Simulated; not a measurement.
# W2Cl: one candidate of a structure search, part 2 of 3

Aim: relax a trial structure of W2Cl and see where it ends.

DFT PBE, scalar-relativistic, plane waves, PAW. The steps go on from the part before.

## 3. Coarse relaxation

File input.yaml:

```yaml
crystal:
  lattice:
    - [3.66807263, 0.0, 0.0]
    - [-1.83403631, 3.17664408, 0.0]
    - [0.0, 0.0, 5.6491449]
  atoms:
    - { symbol: W, position: [0.33333333, 0.66666667, 0.0] }
    - { symbol: W, position: [0.66666667, 0.33333333, 0.0] }
    - { symbol: Cl, position: [0.0, 0.0, 0.5] }
basis:
  ecutwfc: 420
kpoints:
  mp_grid: { grid: [6, 6, 4] }
hamiltonian:
  xc: pbe
scf:
  occupations: { method: gaussian, width: 0.1 }
  lower_state_search: "off"
output:
  forces: true
  stress: true
  eigenvalues: true
relax:
  adjacent_minimum: "off"
  f_tol: 0.04
  max_steps: 70
  cell: { stress_tol: 0.4 }
```

Run with:

```bash
dft run input.yaml --threads 1 --pin off --max-ram 2560MiB --backend cpu --events-out ev --progress --plain --runs-dir out
```

The log of the run:

```text
Warning: RAYON_NUM_THREADS=1 ignored (pool sized by the plan → 1); use --threads N
Engine: dft, x86_64-unknown-linux-gnu
Pseudopotentials: kind: paw
Pseudopotential: W, paw, valence charge 14, recommended cutoff 420 eV (normal), W.paw
Pseudopotential: Cl, paw, valence charge 7, recommended cutoff 420 eV (normal), Cl.paw
Functional definition: PBE
  parameter kappa = 0.804
  parameter beta = 0.06672455060314922
  exchange = pbe_x(kappa = kappa, mu = beta*pi^2/3)
  correlation = pbe_c(beta = beta)
Crystal: 3 atoms, lattice volume = 65.825 Å³
Basis set: ecut = 420 eV, 1267 PW (Γ), exchange–correlation on 50×50×80 points (8 copies of the dense FFT grid, shifted against one another)
Bands: 22, of which v1, the nominal top of the filled ones, is band 18 counted from 1 (17 counted from 0)
Symmetry: 24 space group operations
Space group: P6/mmm (ITA 191), of the structure as read, at distance tolerance 4.0e-5 Å
k-points: 21 of 144
Non-local potential: W, projectors of the file, l = 0: 3, l = 1: 2, l = 2: 2, l = 3: 1
Non-local potential: Cl, projectors of the file, l = 0: 2, l = 1: 2, l = 2: 2
PAW form: soft (Blöchl's): semilocal exchange-correlation on the pseudo side does not see the compensation charge
PAW one-centre angular grid: W, 590 points (default); XC on 64 Gauss nodes
PAW one-centre angular grid: Cl, 110 points (default); XC on 64 Gauss nodes
Initial density: superposition of atomic densities (neutral atoms: chi_scale 0, normalization atom), corrected by the library's trained network
Initial wavefunctions: pseudopotential atomic-orbital guess
Functional: x = pbe(κ = 0.804, μ = 0.2195149727645171), c = pbe(β = 0.06672455060314922)
SCF iter   1: F=—  HF=-21839.678561 eV  |F-HF|=—  |Δ(HF+E_count)|=         —  Δρ=1.45e-2  dr2=1.33e-1  ethr=1.77e-3  ⟨swp⟩=5.5  Hψ=2047  notcnv=0
preconditioner: auto → LDOS  [metal: Δε(μ)=0.082 eV  Ē_g=6.602 eV  σ=0.100 eV  W_gap=0.41  n_scr=22 (ndim 8)  ℏωp=19.9 eV  f_vac=0.012  D(μ)=2.09/eV (n_scr^D=22)  β→1.0]
SCF iter   2: F=—  HF=-21839.647959 eV  |F-HF|=—  |Δ(HF+E_count)|=   3.06e-2  Δρ=4.84e-3  dr2=1.37e-2  ethr=3.79e-4  ⟨swp⟩=2.0  Hψ=908  notcnv=0  defer=2
preconditioner: auto → Resta (q_TF=auto, 2.456 Å⁻¹)  ε∞=10.2  [insulator: Δε(μ)=0.141 eV  Ē_g=6.590 eV  σ=0.100 eV  W_gap=0.59  n_scr=22 (ndim 8)  ℏωp=19.9 eV  f_vac=0.009  D(μ)=1.86/eV (n_scr^D=10)  ε∞_Penn≈10.2  β→0.5]
SCF iter   3: F=—  HF=-21839.646831 eV  |F-HF|=—  |Δ(HF+E_count)|=   1.13e-3  Δρ=1.62e-3  dr2=1.16e-3  ethr=3.90e-5  ⟨swp⟩=2.5  Hψ=769  notcnv=0  defer=2
SCF iter   4: F=—  HF=-21839.647455 eV  |F-HF|=—  |Δ(HF+E_count)|=   6.24e-4  Δρ=3.71e-4  dr2=1.09e-4  ethr=3.30e-6  ⟨swp⟩=2.2  Hψ=637  notcnv=0  defer=2
SCF iter   5: F=—  HF=-21839.647532 eV  |F-HF|=—  |Δ(HF+E_count)|=   7.70e-5  Δρ=8.59e-5  dr2=8.75e-6  ethr=3.11e-7  ⟨swp⟩=2.0  Hψ=620  notcnv=0  defer=2
SCF iter   6: F=—  HF=-21839.647535 eV  |F-HF|=—  |Δ(HF+E_count)|=   2.51e-6  Δρ=2.35e-5  dr2=7.41e-7  ethr=2.50e-8  ⟨swp⟩=2.0  Hψ=652  notcnv=0  defer=2
SCF iter   7: F=-21839.647535 eV  HF=-21839.647535 eV  |F-HF|=6.73e-9  |Δ(HF+E_count)|=   3.84e-7  Δρ=5.63e-6  dr2=3.51e-8  ethr=2.86e-10  ⟨swp⟩=6.3  Hψ=1919  notcnv=0
SCF 1 converged in 7 iterations: F = -21839.647535 eV  dr2 = 3.51e-8
relax step   1: F+E_penalty+E_count = -21839.64753538 eV  Δ(F+E_penalty+E_count) = +0.000e0 eV  max|allowed force component| = 7.648e-16 eV/Å  Δτ_max = 0.0000 Å  P = +40.991 GPa  Ω = 65.825 Å³  (7 SCF iters, dr2 threshold 1.00e-7 eV, accepted)
Crystal: 3 atoms, lattice volume = 71.735 Å³
Basis set: ecut = 420 eV, 1411 PW (Γ), exchange–correlation on 50×50×80 points (8 copies of the dense FFT grid, shifted against one another)
Initial density: handed on by an earlier stage of this run
Initial wavefunctions: those handed on with the density
iter 1 solved again at ethr=1.25e-3 eV; its pass at ethr=3.10e-3 eV (dr2=4.36e-1 eV) is discarded
SCF iter   1: F=—  HF=-21841.768530 eV  |F-HF|=—  |Δ(HF+E_count)|=         —  Δρ=1.44e-2  dr2=4.36e-1  ethr=1.25e-3  ⟨swp⟩=1.0  Hψ=2871  notcnv=0
preconditioner: auto → LDOS  [metal: Δε(μ)=0.050 eV  Ē_g=6.132 eV  σ=0.100 eV  W_gap=0.26  n_scr=22 (ndim 8)  ℏωp=19.1 eV  f_vac=0.015  D(μ)=2.86/eV (n_scr^D=22)  β→1.0]
SCF iter   2: F=—  HF=-21841.674863 eV  |F-HF|=—  |Δ(HF+E_count)|=   9.37e-2  Δρ=8.82e-3  dr2=4.89e-2  ethr=1.24e-3  ⟨swp⟩=2.3  Hψ=701  notcnv=0
SCF iter   3: F=—  HF=-21841.667642 eV  |F-HF|=—  |Δ(HF+E_count)|=   7.22e-3  Δρ=3.03e-3  dr2=2.22e-2  ethr=1.40e-4  ⟨swp⟩=2.4  Hψ=1007  notcnv=0  defer=2
SCF iter   4: F=—  HF=-21841.663929 eV  |F-HF|=—  |Δ(HF+E_count)|=   3.71e-3  Δρ=1.38e-3  dr2=3.12e-3  ethr=6.35e-5  ⟨swp⟩=1.9  Hψ=511  notcnv=0  defer=2
SCF iter   5: F=—  HF=-21841.663345 eV  |F-HF|=—  |Δ(HF+E_count)|=   5.84e-4  Δρ=2.73e-4  dr2=9.08e-5  ethr=8.91e-6  ⟨swp⟩=1.8  Hψ=504  notcnv=0  defer=2
SCF iter   6: F=—  HF=-21841.663326 eV  |F-HF|=—  |Δ(HF+E_count)|=   1.88e-5  Δρ=4.82e-5  dr2=1.05e-6  ethr=2.59e-7  ⟨swp⟩=2.0  Hψ=606  notcnv=0  defer=2
SCF iter   7: F=-21841.663328 eV  HF=-21841.663328 eV  |F-HF|=2.43e-8  |Δ(HF+E_count)|=   1.70e-6  Δρ=8.29e-6  dr2=1.07e-7  ethr=8.57e-10  ⟨swp⟩=6.8  Hψ=2104  notcnv=0
SCF 2 converged in 7 iterations: F = -21841.663328 eV  dr2 = 1.07e-7
relax step   2: F+E_penalty+E_count = -21841.66332796 eV  Δ(F+E_penalty+E_count) = -2.016e0 eV  max|allowed force component| = 8.635e-16 eV/Å  Δτ_max = 0.0000 Å  P = +17.968 GPa  Ω = 71.735 Å³  energy of the carried Pulay correction = -1.223e-3 eV  (7 SCF iters, dr2 threshold 3.00e-7 eV, accepted)
Crystal: 3 atoms, lattice volume = 73.738 Å³
Basis set: ecut = 420 eV, 1421 PW (Γ), exchange–correlation on 50×50×80 points (8 copies of the dense FFT grid, shifted against one another)
iter 1 solved again at ethr=8.55e-5 eV; its pass at ethr=3.10e-3 eV (dr2=2.99e-2 eV) is discarded
SCF iter   1: F=—  HF=-21842.606163 eV  |F-HF|=—  |Δ(HF+E_count)|=         —  Δρ=6.84e-3  dr2=3.04e-2  ethr=8.55e-5  ⟨swp⟩=1.0  Hψ=2856  notcnv=0
preconditioner: auto → LDOS  [metal: Δε(μ)=0.046 eV  Ē_g=5.690 eV  σ=0.100 eV  W_gap=0.25  n_scr=22 (ndim 8)  ℏωp=18.8 eV  f_vac=0.013  D(μ)=2.41/eV (n_scr^D=22)  β→1.0]
SCF iter   2: F=—  HF=-21842.603096 eV  |F-HF|=—  |Δ(HF+E_count)|=   3.07e-3  Δρ=2.35e-3  dr2=3.91e-3  ethr=8.55e-5  ⟨swp⟩=3.0  Hψ=892  notcnv=0
SCF iter   3: F=—  HF=-21842.602214 eV  |F-HF|=—  |Δ(HF+E_count)|=   8.82e-4  Δρ=5.10e-4  dr2=2.13e-4  ethr=1.12e-5  ⟨swp⟩=3.0  Hψ=822  notcnv=0
SCF iter   4: F=—  HF=-21842.602282 eV  |F-HF|=—  |Δ(HF+E_count)|=   6.79e-5  Δρ=1.67e-4  dr2=1.66e-5  ethr=6.10e-7  ⟨swp⟩=2.0  Hψ=806  notcnv=0
SCF iter   5: F=—  HF=-21842.602289 eV  |F-HF|=—  |Δ(HF+E_count)|=   6.59e-6  Δρ=3.87e-5  dr2=1.93e-6  ethr=4.75e-8  ⟨swp⟩=2.0  Hψ=790  notcnv=0
SCF iter   6: F=-21842.602289 eV  HF=-21842.602290 eV  |F-HF|=1.13e-7  |Δ(HF+E_count)|=   5.59e-7  Δρ=1.03e-5  dr2=1.60e-7  ethr=8.57e-10  ⟨swp⟩=5.6  Hψ=1869  notcnv=0
SCF 3 converged in 6 iterations: F = -21842.602289 eV  dr2 = 1.60e-7
relax step   3: F+E_penalty+E_count = -21842.60228943 eV  Δ(F+E_penalty+E_count) = -9.390e-1 eV  max|allowed force component| = 6.661e-16 eV/Å  Δτ_max = 0.0000 Å  P = +6.378 GPa  Ω = 73.738 Å³  energy of the carried Pulay correction = -1.530e-3 eV  (6 SCF iters, dr2 threshold 3.00e-7 eV, accepted)
[... from here on, the SCF cycles and remarks between the steps are left out ...]
relax step   4: F+E_penalty+E_count = -21842.91361760 eV  Δ(F+E_penalty+E_count) = -3.113e-1 eV  max|allowed force component| = 3.577e-16 eV/Å  Δτ_max = 0.0000 Å  P = +1.944 GPa  Ω = 73.123 Å³  energy of the carried Pulay correction = -1.321e-3 eV  (7 SCF iters, dr2 threshold 3.00e-7 eV, accepted)
relax step   5: F+E_penalty+E_count = -21843.04182846 eV  Δ(F+E_penalty+E_count) = -1.282e-1 eV  max|allowed force component| = 1.480e-16 eV/Å  Δτ_max = 0.0000 Å  P = +0.315 GPa  Ω = 70.994 Å³  energy of the carried Pulay correction = -8.079e-4 eV  (7 SCF iters, dr2 threshold 3.00e-7 eV, accepted)
relax step   6: F+E_penalty+E_count = -21843.08269331 eV  Δ(F+E_penalty+E_count) = -4.086e-2 eV  max|allowed force component| = 5.181e-16 eV/Å  Δτ_max = 0.0000 Å  P = +0.478 GPa  Ω = 67.924 Å³  energy of the carried Pulay correction = -8.320e-5 eV  (7 SCF iters, dr2 threshold 3.00e-7 eV, accepted)
relax step   7: F+E_penalty+E_count = -21843.10677081 eV  Δ(F+E_penalty+E_count) = -2.408e-2 eV  max|allowed force component| = 1.357e-16 eV/Å  Δτ_max = 0.0000 Å  P = +0.131 GPa  Ω = 66.663 Å³  energy of the carried Pulay correction = +2.298e-4 eV  (6 SCF iters, dr2 threshold 3.00e-7 eV, accepted)
relax step   8: F+E_penalty+E_count = -21843.19894550 eV  Δ(F+E_penalty+E_count) = -9.217e-2 eV  max|allowed force component| = 3.454e-16 eV/Å  Δτ_max = 0.0000 Å  P = +0.213 GPa  Ω = 63.542 Å³  energy of the carried Pulay correction = +1.009e-3 eV  (6 SCF iters, dr2 threshold 3.00e-7 eV, accepted)
relax step   9: F+E_penalty+E_count = -21843.39791559 eV  Δ(F+E_penalty+E_count) = -1.990e-1 eV  max|allowed force component| = 9.869e-17 eV/Å  Δτ_max = 0.0000 Å  P = +0.257 GPa  Ω = 60.368 Å³  energy of the carried Pulay correction = +1.834e-3 eV  (6 SCF iters, dr2 threshold 3.00e-7 eV, accepted)
relax step  10: F+E_penalty+E_count = -21843.71355550 eV  Δ(F+E_penalty+E_count) = -3.156e-1 eV  max|allowed force component| = 3.022e-16 eV/Å  Δτ_max = 0.0000 Å  P = +0.765 GPa  Ω = 57.070 Å³  energy of the carried Pulay correction = +2.731e-3 eV  (6 SCF iters, dr2 threshold 3.00e-7 eV, accepted)
relax step  11: F+E_penalty+E_count = -21844.06125611 eV  Δ(F+E_penalty+E_count) = -3.477e-1 eV  max|allowed force component| = 1.419e-16 eV/Å  Δτ_max = 0.0000 Å  P = +2.884 GPa  Ω = 53.672 Å³  energy of the carried Pulay correction = +3.700e-3 eV  (6 SCF iters, dr2 threshold 3.00e-7 eV, accepted)
relax step  12: F+E_penalty+E_count = -21844.35947685 eV  Δ(F+E_penalty+E_count) = -2.982e-1 eV  max|allowed force component| = 1.110e-16 eV/Å  Δτ_max = 0.0000 Å  P = +7.403 GPa  Ω = 50.829 Å³  energy of the carried Pulay correction = +4.570e-3 eV  (6 SCF iters, dr2 threshold 3.00e-7 eV, accepted)
relax step  13: F+E_penalty+E_count = -21844.36325172 eV  Δ(F+E_penalty+E_count) = -3.775e-3 eV  max|allowed force component| = 1.018e-16 eV/Å  Δτ_max = 0.0000 Å  P = +14.376 GPa  Ω = 48.211 Å³  energy of the carried Pulay correction = +5.419e-3 eV  (6 SCF iters, dr2 threshold 3.00e-7 eV, accepted)
relax step  14: F+E_penalty+E_count = -21844.52542787 eV  Δ(F+E_penalty+E_count) = -1.622e-1 eV  max|allowed force component| = 1.295e-16 eV/Å  Δτ_max = 0.0000 Å  P = -8.299 GPa  Ω = 54.594 Å³  energy of the carried Pulay correction = +3.594e-3 eV  (6 SCF iters, dr2 threshold 3.00e-7 eV, accepted)
relax step  15: F+E_penalty+E_count = -21844.59299184 eV  Δ(F+E_penalty+E_count) = -6.756e-2 eV  max|allowed force component| = 1.079e-16 eV/Å  Δτ_max = 0.0000 Å  P = -0.041 GPa  Ω = 52.047 Å³  energy of the carried Pulay correction = +4.279e-3 eV  (6 SCF iters, dr2 threshold 3.00e-7 eV, accepted)
relax step  16: F+E_penalty+E_count = -21844.59724320 eV  Δ(F+E_penalty+E_count) = -4.251e-3 eV  max|allowed force component| = 1.110e-16 eV/Å  Δτ_max = 0.0000 Å  P = +0.133 GPa  Ω = 51.856 Å³  energy of the carried Pulay correction = +4.342e-3 eV  (6 SCF iters, dr2 threshold 3.00e-7 eV, accepted)
relax step  17: F+E_penalty+E_count = -21844.59757884 eV  Δ(F+E_penalty+E_count) = -3.356e-4 eV  max|allowed force component| = 1.357e-16 eV/Å  Δτ_max = 0.0000 Å  P = +0.011 GPa  Ω = 51.917 Å³  energy of the carried Pulay correction = +4.323e-3 eV  (6 SCF iters, dr2 threshold 3.00e-7 eV, accepted)
relax step  18: F+E_penalty+E_count = -21844.69839105 eV  Δ(F+E_penalty+E_count) = -1.008e-1 eV  max|allowed force component| = 9.252e-17 eV/Å  Δτ_max = 0.0000 Å  P = +2.795 GPa  Ω = 51.917 Å³  stress off target by 4.15e0 GPa  SCF on the basis re-selected at this cell (its energy is not comparable with the rows above)  (6 SCF iters)
relax step  19: F+E_penalty+E_count = -21844.70959338 eV  Δ(F+E_penalty+E_count) = -1.120e-2 eV  max|allowed force component| = 5.551e-17 eV/Å  Δτ_max = 0.0000 Å  P = +0.595 GPa  Ω = 52.606 Å³  energy of the carried Pulay correction = -1.536e-4 eV  (6 SCF iters, dr2 threshold 3.00e-7 eV, accepted)
relax step  20: F+E_penalty+E_count = -21844.71010877 eV  Δ(F+E_penalty+E_count) = -5.154e-4 eV  max|allowed force component| = 1.234e-17 eV/Å  Δτ_max = 0.0000 Å  P = +0.030 GPa  Ω = 52.795 Å³  energy of the carried Pulay correction = -1.955e-4 eV  (6 SCF iters, dr2 threshold 3.00e-7 eV, accepted)
iter 1 solved again at ethr=3.43e-8 eV; its pass at ethr=3.10e-3 eV (dr2=1.20e-5 eV) is discarded
SCF iter   1: F=—  HF=-21844.710300 eV  |F-HF|=—  |Δ(HF+E_count)|=         —  Δρ=1.11e-4  dr2=2.05e-7  ethr=3.43e-8  ⟨swp⟩=3.4  Hψ=3164  notcnv=0
preconditioner: auto → none  [metal: Δε(μ)=0.083 eV  Ē_g=6.436 eV  σ=0.100 eV  W_gap=0.42  n_scr=8 (ndim 8)  ℏωp=22.3 eV  f_vac=0.000  D(μ)=2.33/eV (n_scr^D=26)]
SCF iter   2: F=—  HF=-21844.710280 eV  |F-HF|=—  |Δ(HF+E_count)|=   2.04e-5  Δρ=5.55e-5  dr2=4.92e-8  ethr=5.87e-10  ⟨swp⟩=2.0  Hψ=639  notcnv=0
iter 3 did not close the SCF: its close was put off for the readings that it lacked (scf_convergence_deferred on its scf_iter line)
SCF iter   3: F=-21844.710285 eV  HF=-21844.710285 eV  |F-HF|=4.07e-9  |Δ(HF+E_count)|=   5.28e-6  Δρ=1.88e-6  dr2=5.99e-10  ethr=1.40e-10  ⟨swp⟩=1.8  Hψ=671  notcnv=0
iter 4 did not close the SCF: its close was put off for the readings that it lacked (scf_convergence_deferred on its scf_iter line)
SCF iter   4: F=-21844.710285 eV  HF=-21844.710285 eV  |F-HF|=2.00e-10  |Δ(HF+E_count)|=   4.15e-9  Δρ=5.07e-7  dr2=3.61e-11  ethr=1.71e-12  ⟨swp⟩=2.1  Hψ=649  notcnv=0
iter 5 did not close the SCF: its close was put off for the readings that it lacked (scf_convergence_deferred on its scf_iter line)
SCF iter   5: F=-21844.710285 eV  HF=-21844.710285 eV  |F-HF|=3.64e-12  |Δ(HF+E_count)|=  1.96e-10  Δρ=5.69e-8  dr2=1.27e-12  ethr=1.00e-12  ⟨swp⟩=1.6  Hψ=475  notcnv=0
iter 6 did not close the SCF: its close was put off for the readings that it lacked (scf_convergence_deferred on its scf_iter line)
SCF iter   6: F=-21844.710285 eV  HF=-21844.710285 eV  |F-HF|=7.28e-12  |Δ(HF+E_count)|=  7.28e-12  Δρ=1.10e-8  dr2=7.85e-14  ethr=1.00e-12  ⟨swp⟩=1.0  Hψ=462  notcnv=0
SCF iter   7: F=-21844.710285 eV  HF=-21844.710285 eV  |F-HF|=7.28e-12  |Δ(HF+E_count)|=  1.82e-11  Δρ=1.66e-9  dr2=4.13e-16  ethr=1.00e-12  ⟨swp⟩=1.0  Hψ=1008  notcnv=0
SCF 21 converged in 7 iterations: F = -21844.710285 eV  dr2 = 4.13e-16
relax step  21: F+E_penalty+E_count = -21844.71028520 eV  Δ(F+E_penalty+E_count) = -1.764e-4 eV  max|allowed force component| = 2.467e-17 eV/Å  Δτ_max = 0.0000 Å  P = +0.029 GPa  Ω = 52.795 Å³  stress off target by 5.14e-2 GPa  SCF on the basis re-selected at this cell (its energy is not comparable with the rows above)  (7 SCF iters)
basis re-selected at this cell: Δ(F+E_penalty+E_count) = -1.764e-4 eV, ΔP = -0.001 GPa vs the last step (what re-selecting the basis moved, of the pressure what is left beyond the Pulay correction that the steps carried, after the strain that the cell walked since its last selection, with what the two solves' SCF thresholds leave and, on support functions, any second-order correction that the steps lacked; it is no measure of the basis error at this ecutwfc). This SCF's stress stands 5.14e-2 GPa from its target on what of the cell is left free (relax.cell.stress_tol is 4.00e-1 GPa) and its largest allowed force component is 2.47e-17 eV/Å (relax.f_tol is 4.00e-2 eV/Å): within both
SCF converged after 7 iterations
Free energy (F): -21844.710285 eV
Harris-Foulkes:  -21844.710285 eV  (|F-HF|=7.28e-12)
Internal energy: -21844.698629 eV  (E = F + TS)
E sigma→0 (E₀):  -21844.704457 eV
Entropy (-TS):   -0.011656 eV (-3.885 meV/atom)
Fermi energy:    16.154093 eV
--- Per-component energies (eV) ---
  E_band       = -274.250151
  E_kinetic    = 1055.795476
  E_local      = -1763.548662  (includes V_loc(G=0)·N_el)
  E_nonlocal   = 35.769400
  E_hartree    = 619.454532
  E_xc         = -637.066334
  E_vxc        = -594.666588  (∫ρ·V_xc dr)
  E_paw        = -17784.300554  (= ΣΔE_a)
  E_vpaw       = -246.508815  (= ΣTr[D̂ρ^β])
  E_aug_tail   = -0.000025  (compensation charges beyond the density's cutoff)
  E_ewald      = -3370.802463
  E_smearing   = -0.011656  (= −TS)
  E_closure    = 0.000000  (closes the sum)
  Σ components = -21844.710285   (vs F -21844.710285, Δ=0.00e0)
--- Forces (eV/Å), atoms counted from 1 ---
  atom   1  W     -0.00000000     0.00000000     0.00000000
  atom   2  W      0.00000000     0.00000000     0.00000000
  atom   3  Cl    -0.00000000     0.00000000     0.00000000
  max |Σ_I F_I| component: 9.25e-18 eV/Å
--- Stress (GPa, compression-positive) ---
        0.051421       0.000000       0.000000
       -0.000000       0.051421       0.000000
        0.000000       0.000000      -0.015964
  P = ⅓ Tr σ = 0.0290 GPa (0.290 kbar)
--- Band table (eV; the first three rows and the last of 21) ---
  k-point 0: bands = ["-57.6855", "-57.5622", "-22.2348", "-22.2348", "-21.7081", "-21.5475", "-21.4958", "-21.4958", "-1.3175", "9.6754", "9.6754", "10.8766", "13.2750", "13.8336", "14.0945", "15.1361", "15.1361", "17.2209", "17.2209", "18.2878", "18.2878", "19.3456"]
  k-point 1: bands = ["-57.6681", "-57.5456", "-22.1999", "-22.1999", "-22.0169", "-21.8292", "-21.4689", "-21.4689", "-0.7137", "10.1690", "10.2278", "10.2278", "13.2575", "14.0276", "14.0276", "15.1413", "16.1731", "16.1731", "16.5707", "16.7692", "16.7692", "18.8546"]
  k-point 2: bands = ["-57.6507", "-57.5289", "-22.3130", "-22.1646", "-22.1646", "-22.1007", "-21.4419", "-21.4419", "0.0582", "8.0801", "10.9794", "10.9794", "12.8479", "12.8479", "15.2372", "15.3745", "15.3745", "16.2281", "16.2281", "17.2636", "18.2016", "18.2016"]
  k-point 20: bands = ["-57.5901", "-57.5901", "-22.2531", "-22.2070", "-22.2070", "-21.8078", "-21.8078", "-21.3463", "0.0134", "8.7548", "10.2768", "10.2768", "13.0136", "14.2993", "14.2993", "14.7374", "16.4551", "16.4551", "17.5392", "17.5392", "17.6387", "20.6937"]
--- Relaxed structure (19 steps of the walk, 19 accepted, 2 SCFs on fresh bases) ---
  F+E_penalty+E_count = -21844.71028520 eV   max|allowed force component| = 2.467e-17 eV/Å   (the final SCF, on the basis selected at the relaxed cell)
  cell:  # Å, volume = 52.7953 Å³
    - [4.617232585319245, -3.6337346783682814e-9, 0.0]
    - [-2.308616289512716, 3.9986407158846338, 0.0]
    - [0.0, 0.0, 2.8595739756399774]
  atoms:
    - { symbol: W, position: [0.33333333333333326, 0.6666666666666667, 0.0] }
    - { symbol: W, position: [0.6666666666666666, 0.3333333333333333, 0.0] }
    - { symbol: Cl, position: [-2.895862453937116e-34, 1.6756854809077996e-34, 0.5] }
```

It took 29 s on 1 thread of Intel Xeon Platinum 8375C at 2.90GHz (Ice Lake), shared host; peak memory 0.41 GiB.

Step by step:

```
step  energy from step 1 (eV/cell)  largest force component (eV/Å)  pressure (GPa)  volume (Å³)
   1                        0.0000                          0.0000           40.99        65.82
   2                       -2.0158                          0.0000           17.97        71.74
   3                       -2.9548                          0.0000            6.38        73.74
   4                       -3.2661                          0.0000            1.94        73.12
   5                       -3.3943                          0.0000            0.32        70.99
   6                       -3.4352                          0.0000            0.48        67.92
   7                       -3.4592                          0.0000            0.13        66.66
   8                       -3.5514                          0.0000            0.21        63.54
   9                       -3.7504                          0.0000            0.26        60.37
  10                       -4.0660                          0.0000            0.77        57.07
  11                       -4.4137                          0.0000            2.88        53.67
  12                       -4.7119                          0.0000            7.40        50.83
  13                       -4.7157                          0.0000           14.38        48.21
  14                       -4.8779                          0.0000           -8.30        54.59
  15                       -4.9455                          0.0000           -0.04        52.05
  16                       -4.9497                          0.0000            0.13        51.86
  17                       -4.9500                          0.0000            0.01        51.92
  18                       -5.0509                          0.0000            2.79        51.92
  19                       -5.0621                          0.0000            0.60        52.61
  20                       -5.0626                          0.0000            0.03        52.80
  21                       -5.0628                          0.0000            0.03        52.80
```

Step 1 is the start. Steps 18, 21 each repeat the geometry before them on a plane-wave basis chosen anew, so the energy can jump there without any move.

|  | before | after | change |
| --- | --- | --- | --- |
| a (Å) | 3.668 | 4.617 | +25.9 % |
| b (Å) | 3.668 | 4.617 | +25.9 % |
| c (Å) | 5.649 | 2.860 | -49.4 % |
| volume (Å³/atom) | 21.94 | 17.60 | -19.8 % |
| shortest distance (Å) | 2.118 | 2.666 | +25.9 % |
| space group (0.01 Å) | P6/mmm | P6/mmm | same |

The run keeps the 24 symmetry operations of the start, so it could not have lowered the symmetry.

(Part 2 of 3 ends here.)
